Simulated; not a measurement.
# NaFe: one candidate structure, part 2 of 3

Where does NaFe go from the start given, caesium chloride type (Pm-3m, No. 221)?

DFT PBE, scalar-relativistic, plane waves, PAW. Earlier steps stand in the parts before.

## Step 3: Coarse relaxation

input.yaml reads:

```yaml
crystal:
  lattice:
    - [3.1895416935, 0.0, 0.0]
    - [0.0, 3.1895416935, 0.0]
    - [0.0, 0.0, 3.1895416935]
  atoms:
    - { symbol: Na, position: [0.0, 0.0, 0.0] }
    - { symbol: Fe, position: [0.5, 0.5, 0.5], spin: 3.32 }
basis:
  ecutwfc: 420
kpoints:
  mp_grid: { grid: [6, 6, 6] }
hamiltonian:
  xc: pbe
scf:
  occupations: { method: gaussian, width: 0.1 }
  lower_state_search: "off"
output:
  forces: true
  stress: true
  eigenvalues: true
  populations: true
magnetization:
  spin_polarized: true
relax:
  adjacent_minimum: "off"
  f_tol: 0.04
  max_steps: 70
  cell: { stress_tol: 0.4 }
```

Run with:

```sh
dft run input.yaml --threads 1 --pin off --max-ram 2560MiB --backend cpu --events-out ev --progress --plain --runs-dir out
```

Standard output:

```text
Warning: RAYON_NUM_THREADS=1 ignored (pool sized by the plan → 1); use --threads N
Engine: dft, x86_64-unknown-linux-gnu
Pseudopotentials: kind: paw
Pseudopotential: Na, paw, valence charge 9, recommended cutoff 420 eV (normal), Na.paw
Pseudopotential: Fe, paw, valence charge 16, recommended cutoff 420 eV (normal), Fe.paw
Functional definition: PBE
  parameter kappa = 0.804
  parameter beta = 0.06672455060314922
  exchange = pbe_x(kappa = kappa, mu = beta*pi^2/3)
  correlation = pbe_c(beta = beta)
Crystal: 2 atoms, lattice volume = 32.448 Å³
Basis set: ecut = 420 eV, 619 PW (Γ), exchange–correlation on 48×48×48 points (8 copies of the dense FFT grid, shifted against one another)
Bands: 19, of which v1, the nominal top of the filled ones, is band 13 counted from 1 (12 counted from 0)
Symmetry: 48 space group operations
Space group: Pm-3m (ITA 221), of the structure as read, at distance tolerance 3.2e-5 Å
Magnetic group: BNS 221.92 (UNI 1594), of the structure as read, at distance tolerance 3.2e-5 Å
k-points: 20 of 216
Non-local potential: Na, projectors of the file, l = 0: 3, l = 1: 2, l = 2: 1
Non-local potential: Fe, projectors of the file, l = 0: 3, l = 1: 2, l = 2: 3, l = 3: 1
PAW form: soft (Blöchl's): semilocal exchange-correlation on the pseudo side does not see the compensation charge
PAW one-centre angular grid: Na, 110 points (default); XC on 64 Gauss nodes
PAW one-centre angular grid: Fe, 590 points (default); XC on 64 Gauss nodes
Initial density: superposition of atomic densities (chi_scale 0.1, normalization cell, long waves kept (reshape's long-wave potential 0.00 eV rms))
Starting moments: Σ|m| = 3.32 μB on 1 of 2 sites
Initial wavefunctions: pseudopotential atomic-orbital guess
Functional: x = pbe(κ = 0.804, μ = 0.2195149727645171), c = pbe(β = 0.06672455060314922)
iter 1 solved again at ethr=2.76e-3 eV; its pass at ethr=3.10e-3 eV (dr2=6.90e-1 eV) is discarded
SCF iter   1: F=—  HF=-5964.501330 eV  |F-HF|=—  |Δ(HF+E_count)|=         —  Δρ=3.06e-2 (↑2.45e-2 ↓3.06e-2)  dr2=6.91e-1  dr2_m=2.43e-2  M=3.102 μB ∫|m|=3.233 μB  β_m=0.30  ethr=2.76e-3  ⟨swp⟩=1.0  Hψ=4219  notcnv=0
Mixer restart at iter 1: flushing history
preconditioner: auto → none  [metal: Δε(μ)=0.078 eV  Ē_g=17.424 eV  σ=0.100 eV  W_gap=0.40  n_scr=6 (ndim 8)  ℏωp=25.2 eV  f_vac=0.000  D(μ)=1.71/eV (n_scr^D=18)  sad-step TF]
spin-set hold released at iteration 1 (the charge has settled, or the pull on large starting moments outlasts its swing): the magnetisation degrees of freedom join the quasi-Newton model from the next iteration; the mixer history was flushed
SCF iter   2: F=—  HF=-5964.415331 eV  |F-HF|=—  |Δ(HF+E_count)|=   8.60e-2  Δρ=1.69e-2 (↑1.15e-2 ↓1.69e-2)  dr2=1.01e-1  dr2_m=1.95e-2  M=3.005 μB ∫|m|=3.161 μB  β_m=0.36  ethr=2.76e-3  ⟨swp⟩=2.1  Hψ=1046  notcnv=0
SCF iter   3: F=—  HF=-5964.403700 eV  |F-HF|=—  |Δ(HF+E_count)|=   1.16e-2  Δρ=1.22e-2 (↑6.31e-3 ↓1.22e-2)  dr2=4.17e-2  dr2_m=1.21e-2  M=2.995 μB ∫|m|=3.178 μB  β_m=0.48  ethr=4.03e-4  ⟨swp⟩=2.3  Hψ=1537  notcnv=0  defer=31
SCF iter   4: F=—  HF=-5964.431170 eV  |F-HF|=—  |Δ(HF+E_count)|=   2.75e-2  Δρ=8.26e-3 (↑2.10e-3 ↓8.26e-3)  dr2=9.53e-3  dr2_m=5.04e-3  M=2.958 μB ∫|m|=3.160 μB  β_m=0.74  ethr=1.67e-4  ⟨swp⟩=2.2  Hψ=1244  notcnv=0  defer=35
SCF iter   5: F=—  HF=-5964.446321 eV  |F-HF|=—  |Δ(HF+E_count)|=   1.52e-2  Δρ=1.31e-3 (↑5.49e-4 ↓1.31e-3)  dr2=5.01e-4  dr2_m=1.12e-4  M=2.969 μB ∫|m|=3.178 μB  β_m=0.75  ethr=3.81e-5  ⟨swp⟩=2.3  Hψ=1470  notcnv=0  defer=38
SCF iter   6: F=—  HF=-5964.446581 eV  |F-HF|=—  |Δ(HF+E_count)|=   2.59e-4  Δρ=1.01e-3 (↑5.30e-4 ↓1.01e-3)  dr2=5.78e-4  dr2_m=2.84e-5  M=2.972 μB ∫|m|=3.181 μB  β_m=0.87  ethr=2.00e-6  ⟨swp⟩=2.5  Hψ=1227  notcnv=0  defer=39
SCF iter   7: F=—  HF=-5964.446536 eV  |F-HF|=—  |Δ(HF+E_count)|=   4.43e-5  Δρ=7.61e-5 (↑3.76e-5 ↓7.61e-5)  dr2=5.00e-7  dr2_m=6.88e-7  M=2.971 μB ∫|m|=3.178 μB  β_m=0.89  ethr=2.00e-6  ⟨swp⟩=1.9  Hψ=804  notcnv=0  defer=39
SCF iter   8: F=—  HF=-5964.446536 eV  |F-HF|=—  |Δ(HF+E_count)|=   5.30e-7  Δρ=4.72e-5 (↑1.08e-5 ↓4.72e-5)  dr2=4.02e-7  dr2_m=2.36e-7  M=2.971 μB ∫|m|=3.178 μB  β_m=0.95  ethr=4.00e-10  ⟨swp⟩=8.3  Hψ=3548  notcnv=0
iter 9 did not close the SCF: its close was put off until two iterations running show no level that it waits for move by more than its bar (scf_convergence_deferred on its scf_iter line)
SCF iter   9: F=-5964.446536 eV  HF=-5964.446536 eV  |F-HF|=5.85e-9  |Δ(HF+E_count)|=   2.05e-7  Δρ=9.81e-6 (↑9.81e-6 ↓8.32e-6)  dr2=3.11e-8  dr2_m=1.65e-8  M=2.971 μB ∫|m|=3.178 μB  β_m=0.97  ethr=4.00e-10  ⟨swp⟩=3.1  Hψ=2593  notcnv=0
SCF iter  10: F=-5964.446536 eV  HF=-5964.446536 eV  |F-HF|=3.17e-10  |Δ(HF+E_count)|=   4.46e-8  Δρ=1.31e-6 (↑3.38e-7 ↓1.31e-6)  dr2=3.54e-10  dr2_m=1.41e-10  M=2.971 μB ∫|m|=3.178 μB  ethr=1.25e-10  ⟨swp⟩=2.0  Hψ=2225  notcnv=0
SCF 1 converged in 10 iterations: F = -5964.446536 eV  dr2 = 3.54e-10
relax step   1: F+E_penalty+E_count = -5964.44653596 eV  Δ(F+E_penalty+E_count) = +0.000e0 eV  max|allowed force component| = 2.843e-28 eV/Å  Δτ_max = 0.0000 Å  P = +9.474 GPa  Ω = 32.448 Å³  (10 SCF iters, dr2 threshold 1.00e-7 eV, accepted)
Crystal: 2 atoms, lattice volume = 36.874 Å³
Basis set: ecut = 420 eV, 739 PW (Γ), exchange–correlation on 48×48×48 points (8 copies of the dense FFT grid, shifted against one another)
Initial density: handed on by an earlier stage of this run
Starting moments: Σ|m| = 3.32 μB on 1 of 2 sites; this step starts from the density that it was given
Initial wavefunctions: those handed on with the density
iter 1 solved again at ethr=9.93e-5 eV; its pass at ethr=3.10e-3 eV (dr2=2.48e-2 eV) is discarded
SCF iter   1: F=—  HF=-5964.600381 eV  |F-HF|=—  |Δ(HF+E_count)|=         —  Δρ=8.06e-3 (↑8.06e-3 ↓4.09e-3)  dr2=2.57e-2  dr2_m=5.04e-3  M=2.991 μB ∫|m|=3.255 μB  β_m=0.30  ethr=9.93e-5  ⟨swp⟩=1.5  Hψ=4873  notcnv=0
preconditioner: auto → none  [insulator: Δε(μ)=0.236 eV  Ē_g=16.349 eV  σ=0.100 eV  W_gap=0.66  n_scr=6 (ndim 8)  ℏωp=23.7 eV  f_vac=0.000  D(μ)=1.05/eV (n_scr^D=6)  ε∞_Penn≈3.1]
SCF iter   2: F=—  HF=-5964.601632 eV  |F-HF|=—  |Δ(HF+E_count)|=   1.25e-3  Δρ=7.11e-3 (↑2.23e-3 ↓7.11e-3)  dr2=1.78e-2  dr2_m=4.86e-3  M=3.000 μB ∫|m|=3.289 μB  β_m=0.26  ethr=9.93e-5  ⟨swp⟩=2.0  Hψ=1191  notcnv=0
SCF iter   3: F=—  HF=-5964.599740 eV  |F-HF|=—  |Δ(HF+E_count)|=   1.89e-3  Δρ=3.50e-3 (↑3.50e-3 ↓2.45e-3)  dr2=1.50e-3  dr2_m=2.36e-3  M=2.992 μB ∫|m|=3.269 μB  β_m=0.22  ethr=7.13e-5  ⟨swp⟩=2.0  Hψ=1064  notcnv=0
SCF iter   4: F=—  HF=-5964.600882 eV  |F-HF|=—  |Δ(HF+E_count)|=   1.14e-3  Δρ=1.81e-3 (↑1.81e-3 ↓1.62e-3)  dr2=2.60e-4  dr2_m=8.58e-4  M=2.993 μB ∫|m|=3.271 μB  β_m=0.47  ethr=5.98e-6  ⟨swp⟩=1.5  Hψ=858  notcnv=0
SCF iter   5: F=—  HF=-5964.601516 eV  |F-HF|=—  |Δ(HF+E_count)|=   6.34e-4  Δρ=2.35e-4 (↑9.81e-5 ↓2.35e-4)  dr2=6.82e-6  dr2_m=8.90e-6  M=2.994 μB ∫|m|=3.271 μB  β_m=0.74  ethr=1.04e-6  ⟨swp⟩=2.0  Hψ=1237  notcnv=0
SCF iter   6: F=—  HF=-5964.601526 eV  |F-HF|=—  |Δ(HF+E_count)|=   9.71e-6  Δρ=4.60e-5 (↑3.35e-5 ↓4.60e-5)  dr2=3.47e-7  dr2_m=4.65e-7  M=2.994 μB ∫|m|=3.270 μB  β_m=0.68  ethr=2.73e-8  ⟨swp⟩=2.0  Hψ=917  notcnv=0
iter 7 did not close the SCF: its close was put off until two iterations running show no level that it waits for move by more than its bar (scf_convergence_deferred on its scf_iter line)
SCF iter   7: F=-5964.601526 eV  HF=-5964.601526 eV  |F-HF|=6.66e-9  |Δ(HF+E_count)|=   1.98e-7  Δρ=1.56e-5 (↑7.39e-6 ↓1.56e-5)  dr2=8.32e-8  dr2_m=2.77e-8  M=2.993 μB ∫|m|=3.270 μB  β_m=0.84  ethr=8.00e-10  ⟨swp⟩=6.1  Hψ=3304  notcnv=0
iter 8 did not close the SCF: its close was put off until two iterations running show no level that it waits for move by more than its bar (scf_convergence_deferred on its scf_iter line)
SCF iter   8: F=-5964.601526 eV  HF=-5964.601526 eV  |F-HF|=2.08e-9  |Δ(HF+E_count)|=   7.88e-8  Δρ=7.54e-6 (↑2.03e-6 ↓7.54e-6)  dr2=9.19e-9  dr2_m=5.56e-9  M=2.993 μB ∫|m|=3.271 μB  β_m=0.92  ethr=3.33e-10  ⟨swp⟩=2.1  Hψ=2284  notcnv=0
SCF iter   9: F=-5964.601526 eV  HF=-5964.601526 eV  |F-HF|=2.32e-9  |Δ(HF+E_count)|=   1.02e-8  Δρ=1.97e-6 (↑1.71e-6 ↓1.97e-6)  dr2=2.07e-9  dr2_m=1.54e-10  M=2.993 μB ∫|m|=3.271 μB  ethr=3.68e-11  ⟨swp⟩=2.0  Hψ=2303  notcnv=0
SCF 2 converged in 9 iterations: F = -5964.601526 eV  dr2 = 2.07e-9
relax step   2: F+E_penalty+E_count = -5964.60152635 eV  Δ(F+E_penalty+E_count) = -1.550e-1 eV  max|allowed force component| = 2.143e-29 eV/Å  Δτ_max = 0.0000 Å  P = +2.412 GPa  Ω = 36.874 Å³  energy of the carried Pulay correction = -9.844e-4 eV  (9 SCF iters, dr2 threshold 2.00e-7 eV, accepted)
Crystal: 2 atoms, lattice volume = 38.673 Å³
iter 1 solved again at ethr=1.60e-5 eV; its pass at ethr=3.10e-3 eV (dr2=3.99e-3 eV) is discarded
SCF iter   1: F=—  HF=-5964.616505 eV  |F-HF|=—  |Δ(HF+E_count)|=         —  Δρ=2.66e-3 (↑2.66e-3 ↓1.83e-3)  dr2=4.38e-3  dr2_m=4.17e-4  M=2.993 μB ∫|m|=3.294 μB  β_m=0.30  ethr=1.60e-5  ⟨swp⟩=2.2  Hψ=4837  notcnv=0
preconditioner: auto → none  [insulator: Δε(μ)=0.190 eV  Ē_g=7.617 eV  σ=0.100 eV  W_gap=0.60  n_scr=6 (ndim 8)  ℏωp=17.9 eV  f_vac=0.000  D(μ)=1.01/eV (n_scr^D=6)  ε∞_Penn≈6.5]
SCF iter   2: F=—  HF=-5964.616750 eV  |F-HF|=—  |Δ(HF+E_count)|=   2.46e-4  Δρ=2.66e-3 (↑8.37e-4 ↓2.66e-3)  dr2=3.23e-3  dr2_m=5.61e-4  M=3.001 μB ∫|m|=3.310 μB  β_m=0.25  ethr=1.60e-5  ⟨swp⟩=2.1  Hψ=1000  notcnv=0
SCF iter   3: F=—  HF=-5964.616331 eV  |F-HF|=—  |Δ(HF+E_count)|=   4.19e-4  Δρ=1.08e-3 (↑1.08e-3 ↓8.27e-4)  dr2=1.72e-4  dr2_m=2.31e-4  M=2.995 μB ∫|m|=3.301 μB  β_m=0.20  ethr=1.29e-5  ⟨swp⟩=1.9  Hψ=854  notcnv=0
SCF iter   4: F=—  HF=-5964.616499 eV  |F-HF|=—  |Δ(HF+E_count)|=   1.68e-4  Δρ=6.36e-4 (↑6.36e-4 ↓5.57e-4)  dr2=4.11e-5  dr2_m=1.00e-4  M=2.996 μB ∫|m|=3.301 μB  β_m=0.41  ethr=6.88e-7  ⟨swp⟩=1.6  Hψ=798  notcnv=0
SCF iter   5: F=—  HF=-5964.616613 eV  |F-HF|=—  |Δ(HF+E_count)|=   1.14e-4  Δρ=1.20e-4 (↑2.89e-5 ↓1.20e-4)  dr2=4.82e-6  dr2_m=1.51e-6  M=2.997 μB ∫|m|=3.301 μB  β_m=0.63  ethr=1.65e-7  ⟨swp⟩=2.0  Hψ=1259  notcnv=0
SCF iter   6: F=-5964.616614 eV  HF=-5964.616614 eV  |F-HF|=3.55e-8  |Δ(HF+E_count)|=   6.08e-7  Δρ=1.08e-5 (↑5.66e-6 ↓1.08e-5)  dr2=1.63e-8  dr2_m=1.48e-8  M=2.997 μB ∫|m|=3.300 μB  ethr=8.00e-10  ⟨swp⟩=3.9  Hψ=3532  notcnv=0
SCF 3 converged in 6 iterations: F = -5964.616614 eV  dr2 = 1.63e-8
relax step   3: F+E_penalty+E_count = -5964.61661413 eV  Δ(F+E_penalty+E_count) = -1.509e-2 eV  max|allowed force component| = 1.650e-29 eV/Å  Δτ_max = 0.0000 Å  P = +0.396 GPa  Ω = 38.673 Å³  energy of the carried Pulay correction = -1.350e-3 eV  (6 SCF iters, dr2 threshold 2.00e-7 eV, accepted)
[... 11 lines left out ...]
relax step   4: F+E_penalty+E_count = -5964.62137876 eV  Δ(F+E_penalty+E_count) = -4.765e-3 eV  max|allowed force component| = 5.949e-29 eV/Å  Δτ_max = 0.0000 Å  P = +0.730 GPa  Ω = 38.673 Å³  stress off target by 7.30e-1 GPa  SCF on the basis re-selected at this cell (its energy is not comparable with the rows above)  (7 SCF iters)
[... 11 lines left out ...]
relax step   5: F+E_penalty+E_count = -5964.62311215 eV  Δ(F+E_penalty+E_count) = -1.733e-3 eV  max|allowed force component| = 4.191e-30 eV/Å  Δτ_max = 0.0000 Å  P = +0.157 GPa  Ω = 39.364 Å³  energy of the carried Pulay correction = -1.584e-4 eV  (5 SCF iters, dr2 threshold 2.00e-7 eV, accepted)
iter 1 solved again at ethr=6.19e-8 eV; its pass at ethr=3.10e-3 eV (dr2=1.55e-5 eV) is discarded
SCF iter   1: F=—  HF=-5964.619663 eV  |F-HF|=—  |Δ(HF+E_count)|=         —  Δρ=5.44e-4 (↑5.44e-4 ↓3.79e-4)  dr2=1.23e-5  dr2_m=3.74e-6  M=2.998 μB ∫|m|=3.310 μB  β_m=0.30  ethr=6.19e-8  ⟨swp⟩=3.0  Hψ=5234  notcnv=0
preconditioner: auto → none  [insulator: Δε(μ)=0.173 eV  Ē_g=7.527 eV  σ=0.100 eV  W_gap=0.59  n_scr=6 (ndim 8)  ℏωp=17.8 eV  f_vac=0.000  D(μ)=1.02/eV (n_scr^D=6)  ε∞_Penn≈6.6]
SCF iter   2: F=—  HF=-5964.621544 eV  |F-HF|=—  |Δ(HF+E_count)|=   1.88e-3  Δρ=3.83e-4 (↑3.83e-4 ↓2.90e-4)  dr2=1.34e-5  dr2_m=2.24e-6  M=2.999 μB ∫|m|=3.311 μB  β_m=0.29  ethr=4.91e-8  ⟨swp⟩=2.0  Hψ=910  notcnv=0
SCF iter   3: F=—  HF=-5964.622214 eV  |F-HF|=—  |Δ(HF+E_count)|=   6.69e-4  Δρ=3.02e-4 (↑3.02e-4 ↓2.09e-4)  dr2=3.21e-6  dr2_m=1.15e-6  M=2.998 μB ∫|m|=3.310 μB  β_m=0.34  ethr=4.91e-8  ⟨swp⟩=2.0  Hψ=898  notcnv=0
SCF iter   4: F=—  HF=-5964.623100 eV  |F-HF|=—  |Δ(HF+E_count)|=   8.87e-4  Δρ=1.36e-4 (↑1.36e-4 ↓9.51e-5)  dr2=7.71e-7  dr2_m=2.35e-7  M=2.998 μB ∫|m|=3.310 μB  β_m=0.43  ethr=1.28e-8  ⟨swp⟩=1.9  Hψ=847  notcnv=0
SCF iter   5: F=—  HF=-5964.623316 eV  |F-HF|=—  |Δ(HF+E_count)|=   2.16e-4  Δρ=2.96e-5 (↑2.96e-5 ↓2.18e-5)  dr2=1.16e-7  dr2_m=1.12e-8  M=2.998 μB ∫|m|=3.310 μB  β_m=0.56  ethr=3.08e-9  ⟨swp⟩=1.9  Hψ=906  notcnv=0
SCF iter   6: F=—  HF=-5964.623247 eV  |F-HF|=—  |Δ(HF+E_count)|=   6.92e-5  Δρ=8.24e-6 (↑3.10e-6 ↓8.24e-6)  dr2=2.22e-8  dr2_m=7.13e-9  M=2.998 μB ∫|m|=3.310 μB  β_m=0.42  ethr=4.64e-10  ⟨swp⟩=2.0  Hψ=1139  notcnv=0
SCF iter   7: F=—  HF=-5964.623247 eV  |F-HF|=—  |Δ(HF+E_count)|=   9.92e-8  Δρ=6.05e-6 (↑1.63e-6 ↓6.05e-6)  dr2=9.52e-9  dr2_m=5.03e-9  M=2.998 μB ∫|m|=3.310 μB  β_m=0.45  ethr=8.89e-11  ⟨swp⟩=1.0  Hψ=760  notcnv=0
SCF iter   8: F=-5964.623247 eV  HF=-5964.623247 eV  |F-HF|=8.09e-10  |Δ(HF+E_count)|=   1.03e-8  Δρ=1.39e-6 (↑1.39e-6 ↓7.72e-7)  dr2=3.13e-10  dr2_m=3.86e-10  M=2.999 μB ∫|m|=3.310 μB  ethr=5.12e-12  ⟨swp⟩=2.4  Hψ=2388  notcnv=0
SCF 6 converged in 8 iterations: F = -5964.623247 eV  dr2 = 3.13e-10
relax step   6: F+E_penalty+E_count = -5964.62324688 eV  Δ(F+E_penalty+E_count) = -1.347e-4 eV  max|allowed force component| = 3.262e-30 eV/Å  Δτ_max = 0.0000 Å  P = +0.144 GPa  Ω = 39.364 Å³  stress off target by 1.44e-1 GPa  SCF on the basis re-selected at this cell (its energy is not comparable with the rows above)  (8 SCF iters)
basis re-selected at this cell: Δ(F+E_penalty+E_count) = -1.347e-4 eV, ΔP = -0.013 GPa vs the last step (what re-selecting the basis moved, of the pressure what is left beyond the Pulay correction that the steps carried, after the strain that the cell walked since its last selection, with what the two solves' SCF thresholds leave and, on support functions, any second-order correction that the steps lacked; it is no measure of the basis error at this ecutwfc). This SCF's stress stands 1.44e-1 GPa from its target on what of the cell is left free (relax.cell.stress_tol is 4.00e-1 GPa) and its largest allowed force component is 3.26e-30 eV/Å (relax.f_tol is 4.00e-2 eV/Å): within both
SCF converged after 8 iterations
Magnetization: 2.9985 μB (13.9993 up, 11.0007 down)
Absolute magnetization: 3.3103 μB (∫|ρ↑−ρ↓|, with the PAW one-centre terms)
Spin contamination: 0.1308 ħ² per cell (⟨S²⟩ above its minimum at these occupations)
Per-site moments (μB) at R_I (Å): [(-0.0452819834793771, 1.215220966747246), (3.1178194464687716, 1.215220966747246)]
Free energy (F): -5964.623247 eV
Harris-Foulkes:  -5964.623247 eV  (|F-HF|=8.09e-10)
Internal energy: -5964.618124 eV  (E = F + TS)
E sigma→0 (E₀):  -5964.620686 eV
Entropy (-TS):   -0.005123 eV (-2.561 meV/atom)
Fermi energy:    7.224707 eV
--- Per-component energies (eV) ---
  E_band       = -576.155582
  E_kinetic    = 464.925972
  E_local      = -4106.248590  (includes V_loc(G=0)·N_el)
  E_nonlocal   = 345.029597
  E_hartree    = 1632.797087
  E_xc         = -152.622085
  E_vxc        = -196.076454  (∫ρ·V_xc dr)
  E_paw        = -1635.930415  (= ΣΔE_a)
  E_vpaw       = -349.382149  (= ΣTr[D̂ρ^β])
  E_aug_tail   = 0.000761  (compensation charges beyond the density's cutoff)
  E_ewald      = -2512.570451
  E_smearing   = -0.005123  (= −TS)
  E_closure    = 0.000000  (closes the sum)
  Σ components = -5964.623247   (vs F -5964.623247, Δ=0.00e0)
--- Forces (eV/Å), atoms counted from 1 ---
  atom   1  Na     0.00000000    -0.00000000     0.00000000
  atom   2  Fe     0.00000000     0.00000000     0.00000000
  max |Σ_I F_I| component: 6.10e-30 eV/Å
--- Stress (GPa, compression-positive) ---
        0.143503       0.000000      -0.000000
       -0.000000       0.143503       0.000000
       -0.000000       0.000000       0.143503
  P = ⅓ Tr σ = 0.1435 GPa (1.435 kbar)
--- Band table (eV; the first three rows and the last of 40) ---
  k-point 0 ↑: bands = ["-81.5658", "-47.6290", "-47.6290", "-47.6290", "-44.3231", "-16.2379", "-16.2379", "-16.2379", "1.7174", "4.4025", "4.4025", "4.6462", "4.6462", "4.6462", "14.1868", "14.1868", "14.1868", "15.7512", "15.7512"]
  k-point 1 ↑: bands = ["-81.5657", "-47.6305", "-47.6289", "-47.6289", "-44.3223", "-16.2531", "-16.2367", "-16.2367", "2.0918", "4.4334", "4.4924", "4.5899", "4.5899", "4.6527", "11.4081", "14.5322", "14.5322", "15.9631", "17.8294"]
  k-point 2 ↑: bands = ["-81.5655", "-47.6337", "-47.6286", "-47.6286", "-44.3209", "-16.2834", "-16.2344", "-16.2344", "3.0838", "4.4814", "4.4814", "4.4959", "4.6658", "4.7901", "8.3226", "15.4089", "15.4089", "16.5802", "19.3448"]
  k-point 19 ↓: bands = ["-78.1556", "-44.3323", "-44.2936", "-44.2936", "-44.2936", "-16.3030", "-16.3030", "-16.3030", "6.8687", "6.8687", "6.8687", "7.7744", "7.7744", "10.2479", "10.2479", "10.2479", "12.7257", "14.2632", "14.2632"]
--- Relaxed structure (4 steps of the walk, 4 accepted, 2 SCFs on fresh bases) ---
  F+E_penalty+E_count = -5964.62324688 eV   max|allowed force component| = 3.262e-30 eV/Å   (the final SCF, on the basis selected at the relaxed cell)
  cell:  # Å, volume = 39.3643 Å³
    - [3.401736495885574, -5.13581318503263e-34, -3.017290246206669e-33]
    - [-6.419766481290787e-34, 3.401736495885574, 2.5679065925163143e-34]
    - [-1.9901276092001438e-33, 2.5679065925163143e-34, 3.401736495885574]
  atoms:
    - { symbol: Na, position: [-1.9322449474797824e-33, 1.61020412289921e-34, 3.22040824579842e-34] }
    - { symbol: Fe, position: [0.5, 0.5, 0.5] }
--- Löwdin populations: 2 sites ---
  site symbol       q [e]    m [muB]
     0     Na      8.8893    -0.1091
     1     Fe     15.8622     3.2133
  spilling = 0.009940 (of n_electrons = 25.000000)
```

It took 6.3 s on 1 thread of AMD EPYC 9B14 (Zen 4), shared host; peak memory 0.35 GiB.

Relaxation path:

```csv
step,E - E(step 1) (eV/cell),largest force component (eV/Å),pressure (GPa),volume (Å³)
1,0.0000,0.0000,9.47,32.45
2,-0.1550,0.0000,2.41,36.87
3,-0.1701,0.0000,0.40,38.67
4,-0.1748,0.0000,0.73,38.67
5,-0.1766,0.0000,0.16,39.36
6,-0.1767,0.0000,0.14,39.36
```

Step 1 is the start. Steps 4, 6 each repeat the geometry before them on a plane-wave basis chosen anew, so the energy can jump there without any move.

|  | before | after | change |
| --- | --- | --- | --- |
| a (Å) | 3.190 | 3.402 | +6.7 % |
| b (Å) | 3.190 | 3.402 | +6.7 % |
| c (Å) | 3.190 | 3.402 | +6.7 % |
| volume (Å³/atom) | 16.22 | 19.68 | +21.3 % |
| shortest distance (Å) | 2.762 | 2.946 | +6.7 % |
| space group (0.01 Å) | Pm-3m | Pm-3m | same |

Forces and stress were held to the start's 48 operations: a distortion of lower symmetry was not tested.

Per atom:

```
atom  moment in the atom's sphere (μB)  Löwdin electrons
 Na1                             -0.05              8.89
 Fe2                              3.12             15.86
```

The Löwdin counts miss 0.25 of the 25 electrons, which the atomic orbitals do not span, so they are no charges.

(Part 2 of 3 ends here.)
